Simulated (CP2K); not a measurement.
**C3H6F2Si (SMILES F/C=C(\[SiH3])CF) at PM6**

What is the vertical ionisation energy of C3H6F2Si at PM6? 

The calculation is run with CP2K 2026.2.

5 further runs of the same task are left out: 1 that didn't finish, 4 set aside as unsound or not needed.

### Step 1. The molecule

C3H6F2Si: 12 atoms, total charge 0, spin state singlet. SMILES: `F/C=C(\[SiH3])CF`. Geometry: a rough force-field guess. This is one conformer, not always the lowest.

Bond lengths: F1–C2 1.293 Å, C2–C3 1.336 Å, C3–Si4 1.767 Å, C3–C5 1.534 Å, C5–F6 1.385 Å, C2–H7 1.106 Å, Si4–H8 1.498 Å, Si4–H9 1.509 Å, Si4–H10 1.432 Å, C5–H11 1.087 Å, C5–H12 1.074 Å. Some angles: F1–C2–C3 121.5°, C2–C3–Si4 126.6°, C2–C3–C5 120.7°, Si4–C3–C5 112.7°, C3–C5–F6 110.4°, F1–C2–H7 111.9°, C3–C2–H7 126.5°, C3–Si4–H8 110.0°, C3–Si4–H9 109.4°, C3–Si4–H10 113.1°.

### Step 2. Energy and forces at PM6

molecule.xyz

```xyz
12

F     -1.678900     1.026500     1.537500
C     -0.424200     0.892000     1.254300
C     -0.018100     0.161000     0.212100
Si    -1.048900    -0.687500    -0.945800
C      1.476100    -0.031500    -0.075200
F      2.239100     0.658500     0.852100
H      0.221900     1.423300     1.977600
H     -1.917400    -1.676900    -0.231000
H     -1.979700     0.299300    -1.606100
H     -0.306900    -1.415200    -1.931600
H      1.752500    -1.079000     0.018000
H      1.761500     0.374300    -1.027900
```

mol.inp

```
&GLOBAL
   PROJECT_NAME mol
   RUN_TYPE ENERGY_FORCE
   PRINT_LEVEL MEDIUM
&END GLOBAL
&FORCE_EVAL
   METHOD QUICKSTEP
   &DFT
      &QS
         METHOD PM6
         EPS_DEFAULT 1.0E-10
         &SE
            &COULOMB
               CUTOFF [angstrom] 50
               RC_RANGE [angstrom] 0
            &END COULOMB
            &EXCHANGE
               CUTOFF [angstrom] 50
               RC_RANGE [angstrom] 0
            &END EXCHANGE
         &END SE
      &END QS
      &POISSON
         PERIODIC NONE
         POISSON_SOLVER ANALYTIC
      &END POISSON
      &SCF
         SCF_GUESS ATOMIC
         EPS_SCF 1.0E-06
         MAX_SCF 30
         &OT
            MINIMIZER CG
            PRECONDITIONER FULL_ALL
         &END OT
         &OUTER_SCF
            EPS_SCF 1.0E-06
            MAX_SCF 5
         &END OUTER_SCF
      &END SCF
      &PRINT
         &MOMENTS
            PERIODIC F
            REFERENCE COM
            MAX_MOMENT 1
         &END MOMENTS
         &MO_CUBES
            NLUMO 1
            NHOMO -1
            WRITE_CUBE F
         &END MO_CUBES
         &HIRSHFELD OFF
         &END HIRSHFELD
      &END PRINT
   &END DFT
   &SUBSYS
      &CELL
         ABC 20.2 19.1 19.9
         PERIODIC NONE
      &END CELL
      &TOPOLOGY
         COORD_FILE_NAME molecule.xyz
         COORD_FILE_FORMAT XYZ
         &CENTER_COORDINATES
         &END CENTER_COORDINATES
      &END TOPOLOGY
   &END SUBSYS
   &PRINT
      &FORCES ON
      &END FORCES
   &END PRINT
&END FORCE_EVAL
```

Launch:

```bash
$ OMP_NUM_THREADS=1 cp2k.psmp -i mol.inp > mol.out 2>&1
```

What it wrote:

```text
CP2K| version string:                                       CP2K version 2026.2
[...]
 GLOBAL| Method name                                                        CP2K
[...]
 GLOBAL| Run type                                                   ENERGY_FORCE
[...]
                             - Atoms:                                         12
[...]
                             - Spherical basis functions:                     35
[...]
 Number of electrons:                                                         36
[...]
     1 OT CG       0.15E+00    0.0     0.31363435       -46.2506112896 -4.63E+01
[...]
     6 OT CG       0.37E+00    0.0     0.00000054       -53.7830191368 -8.20E-10
  *** SCF run converged in     6 steps ***
  Core-core repulsion energy [eV]:                           2949.42434722419011
  Core Hamiltonian energy [eV]:                             -2390.44693077768216
  Two-electron integral energy [eV]:                        -4044.97559028751357
  Electronic energy [eV]:                                   -4412.93472592143917
  Total energy [eV]:                                        -1463.51037869724905
  Atomic reference energy [eV]:                              1459.95606595392110
  Heat of formation [kcal/mol]:                               -81.96440552106816
[...]
 SE_DIPOLE| Moment [Debye]         -0.66950347       0.28714659       0.47907957
 SE_DIPOLE| Derivative [a.u.]       0.00000000       0.00000000       0.00000000
 *** WARNING in qs_scf_post_se.F:140 :: Printing of MO cube files not ***
 *** implemented for Semi-Empirical method.                           ***
 ENERGY| Total FORCE_EVAL ( QS ) energy [hartree]            -53.783019136883880
 FORCES| Atomic forces [hartree/bohr]
 FORCES|   Atom     x               y               z               |f|
 FORCES|      1 -3.85010387E-02  5.20664922E-03  8.14508253E-03   3.96961150E-02
 FORCES|      2  4.26186071E-02  1.25035801E-04  4.06816338E-04   4.26207321E-02
 FORCES|      3  4.39898154E-02  1.71462119E-02  2.29323226E-02   5.24879783E-02
 FORCES|      4 -5.61515813E-02 -1.56186342E-02 -2.14275848E-02   6.20973687E-02
 FORCES|      5 -1.43170706E-02  1.19319921E-02  2.22102945E-02   2.89939326E-02
 FORCES|      6 -1.66844469E-03 -3.76676875E-03 -2.75953640E-03   4.95855782E-03
 FORCES|      7 -5.05526785E-03 -1.06797446E-03 -2.04407830E-03   5.55648797E-03
 FORCES|      8  3.22236503E-03  2.18118778E-03 -1.70187755E-03   4.24707001E-03
 FORCES|      9  6.24728280E-03 -5.02694711E-03  1.09149029E-03   8.09259481E-03
 FORCES|     10  9.90002212E-03 -6.06202916E-03 -1.14217284E-02   1.62854080E-02
 FORCES|     11  5.07504038E-03 -1.10392611E-02  1.38630786E-03   1.22287845E-02
 FORCES|     12  4.64027024E-03  5.99053798E-03 -1.68175087E-02   1.84457923E-02
 FORCES| Sum     1.85962357E-15 -2.08166817E-16  2.15105711E-15
[...]
```

Run time: 0.66 s. Hardware: 1 thread of Arm Neoverse V1, shared host.

### Step 3. The doublet cation, same level

molecule.xyz is that of step 2.

mol.inp

```
&GLOBAL
  PROJECT_NAME mol
  RUN_TYPE ENERGY_FORCE
  PRINT_LEVEL MEDIUM
&END GLOBAL

&FORCE_EVAL
  METHOD QUICKSTEP
  &DFT
    CHARGE 1
    MULTIPLICITY 2
    SPIN_POLARIZED T
    &QS
      METHOD PM6
      EPS_DEFAULT 1.0E-10
      &SE
        &COULOMB
          CUTOFF [angstrom] 50
          RC_RANGE [angstrom] 0
        &END COULOMB
        &EXCHANGE
          CUTOFF [angstrom] 50
          RC_RANGE [angstrom] 0
        &END EXCHANGE
      &END SE
    &END QS
    ! no periodic images
    &POISSON
      PERIODIC NONE
      POISSON_SOLVER ANALYTIC
    &END POISSON
    ! self-consistent field
    &SCF
      SCF_GUESS ATOMIC
      EPS_SCF 1.0E-06
      MAX_SCF 150
      ADDED_MOS 4
      &DIAGONALIZATION
        ALGORITHM STANDARD
      &END DIAGONALIZATION
      &MIXING
        METHOD DIRECT_P_MIXING
        ALPHA 0.4
      &END MIXING
    &END SCF
    ! extra output
    &PRINT
      &MOMENTS
        PERIODIC F
        REFERENCE COM
        MAX_MOMENT 1
      &END MOMENTS
      &MO ON
        ENERGIES T
        OCCUPATION_NUMBERS T
        NDIGITS 6
        &EACH
          QS_SCF 0
        &END EACH
        ADD_LAST NUMERIC
      &END MO
      &HIRSHFELD OFF
      &END HIRSHFELD
    &END PRINT
  &END DFT
  &SUBSYS
    ! box in angstrom
    &CELL
      ABC 20.2 19.1 19.9
      PERIODIC NONE
    &END CELL
    &TOPOLOGY
      COORD_FILE_NAME molecule.xyz
      COORD_FILE_FORMAT XYZ
      &CENTER_COORDINATES
      &END CENTER_COORDINATES
    &END TOPOLOGY
  &END SUBSYS
  ! extra output
  &PRINT
    &FORCES ON
    &END FORCES
  &END PRINT
&END FORCE_EVAL
```

Launch:

```bash
$ OMP_NUM_THREADS=1 cp2k.psmp -i mol.inp -o mol.out
```

What it wrote:

```text
CP2K| version string:                                       CP2K version 2026.2
[...]
 GLOBAL| Method name                                                        CP2K
[...]
 GLOBAL| Run type                                                   ENERGY_FORCE
[...]
                             - Atoms:                                         12
[...]
                             - Spherical basis functions:                     35
[...]
 Number of electrons:                                                         18
[...]
     1 P_Mix/Diag. 0.40E+00    0.0     0.36026073       -45.7074372870 -4.57E+01
[...]
    33 DIIS/Diag.  0.20E-06    0.0     0.00000049       -53.4152053257  3.95E-12
  *** SCF run converged in    33 steps ***
  Core-core repulsion energy [eV]:                           2949.42434722419011
  Core Hamiltonian energy [eV]:                             -2348.41199286214533
  Two-electron integral energy [eV]:                        -4109.02802051226354
  Electronic energy [eV]:                                   -4402.92600311827664
  Total energy [eV]:                                        -1453.50165589408698
  Atomic reference energy [eV]:                              1459.95606595392110
  Heat of formation [kcal/mol]:                               148.84224370423792
[...]
 SE_DIPOLE| Moment [Debye]          0.48769492       0.14194133       0.23121839
 SE_DIPOLE| Derivative [a.u.]       0.00000000       0.00000000       0.00000000
 ENERGY| Total FORCE_EVAL ( QS ) energy [hartree]            -53.415205325690806
 FORCES| Atomic forces [hartree/bohr]
 FORCES|   Atom     x               y               z               |f|
 FORCES|      1 -9.57275224E-03  3.85875396E-04  3.57985567E-04   9.58721226E-03
 FORCES|      2 -1.62279720E-02  4.85421751E-02  7.17166370E-02   8.81076946E-02
 FORCES|      3  8.47937361E-02 -1.89659631E-02 -2.90320395E-02   9.16108332E-02
 FORCES|      4 -7.20079334E-02 -4.24619069E-02 -6.07915073E-02   1.03362292E-01
 FORCES|      5 -2.03079532E-02  2.27061626E-02  3.77219605E-02   4.84863804E-02
 FORCES|      6 -6.56619458E-03 -6.40613508E-03 -6.29843715E-03   1.11276138E-02
 FORCES|      7  1.97351776E-03  5.37489690E-03  5.64650157E-03   8.04159617E-03
 FORCES|      8  4.75258720E-03  4.88375955E-03  7.55737908E-03   1.01760587E-02
 FORCES|      9  7.61039248E-03  2.42856718E-03  6.74899557E-03   1.04577700E-02
 FORCES|     10  1.29116839E-02 -4.02864226E-03 -8.40355781E-03   1.59236090E-02
 FORCES|     11  6.50853882E-03 -1.80958321E-02 -1.20809801E-03   1.92686200E-02
 FORCES|     12  6.13234909E-03  5.63704281E-03 -2.40158195E-02   2.54193144E-02
 FORCES| Sum    -1.65839564E-15  1.17961196E-16  1.38777878E-17
[...]
```

It took 0.34 s on 1 thread of Arm Neoverse V1, shared host.

### Step 4. Summary of results

Level: PM6.

```
                                                   quantity           value
                             singlet C3H6F2Si: total energy    -53.78302 Eh
                            singlet C3H6F2Si: dipole moment          0.87 D
singlet C3H6F2Si: heat of formation at this unrelaxed shape  -82.0 kcal/mol
                 singlet C3H6F2Si: largest force on an atom      3.193 eV/Å
                               doublet cation: total energy    -53.41521 Eh
         doublet cation: HOMO energy (highest over α and β)       -15.70 eV
          doublet cation: LUMO energy (lowest over α and β)        -9.53 eV
  doublet cation: heat of formation at this unrelaxed shape  148.8 kcal/mol
                   doublet cation: largest force on an atom      5.315 eV/Å
         vertical ionisation energy (to the doublet cation)       10.009 eV
```

In words: The vertical ionisation energy comes to 10.01 eV (966 kJ/mol). The largest force (singlet C3H6F2Si) is 3.19 eV/Å: the shape isn't a stationary point for this species at this level.
